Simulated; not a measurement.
**Ionisation of Ra⁺: one atom, several choices of relativity**

An exercise on one series of results from a longer session: the logs are not shown, and one member is left open.

Method: Kohn-Sham, BLYP, spin-unpolarised, spherical densities. Code: a radial shooting solver on a logarithmic mesh, Libxc functionals.

2 further runs of the same task are left out: 2 set aside as unsound or not needed.

### What is computed

* element: radium (Z = 88)
* charge: +1
* electrons: 87
* configuration: [Rn] 7s1
* ion: Ra²⁺, [Rn]
* choices: non-relativistic; scalar-relativistic; Dirac, 2j+1 shares; scalar-relativistic, finite nucleus; Dirac, 2j+1 shares, finite nucleus; Dirac, c × 10; Dirac, c × 2; Dirac, c × 100

Outer shells as boxes (Hund's rule):

Ra⁺
```
[Rn] core
7s [↑ ]
```

Ra²⁺
```
[Xe] core
4f [↑↓][↑↓][↑↓][↑↓][↑↓][↑↓][↑↓]
5d [↑↓][↑↓][↑↓][↑↓][↑↓]
6s [↑↓]
6p [↑↓][↑↓][↑↓]
```

Set-up of the first run:

Input:

```text
Z 88
configuration [Rn] 7s1 6d0 7p0
relativity non-relativistic
functional b88,lyp
spin unpolarised
nucleus point
```

Steps of the session up to this table: non-relativistic: Ra⁺.

One table of the session follows, with a row left open; its other results are not shown here.

It belongs to the step «non-relativistic: Ra⁺». From the orbitals of this run (lengths in bohr):

```
level     <r>  outermost maximum (interpolated)  90 % within  nodes
   5s  0.8206                             0.772         1.16      4
   5p  0.8626                             0.801         1.23      3
   5d       ?                                 ?            ?      ?
   6s   1.876                              1.70         2.67      5
   6p   2.138                              1.89         3.09      4
   6d   3.297                              2.65         5.02      3
   7s   4.710                              4.23         6.73      6
   7p   5.713                              5.11         8.20      5
```

Q: Estimate the row for 5d from the others.

**Answer.** <r>: 0.9851; outermost maximum (interpolated): 0.878; 90 % within: 1.44; nodes: 2. In the column «<r>» it lies between 5p (0.8626) and 6s (1.876).

To keep in mind: Spin polarisation and multiplet splitting of open shells are left out at every level.

Cost: 16 timed runs behind this took 0.1 to 0.17 s of wall time each (median 0.15 s), on one thread (processor not recorded).
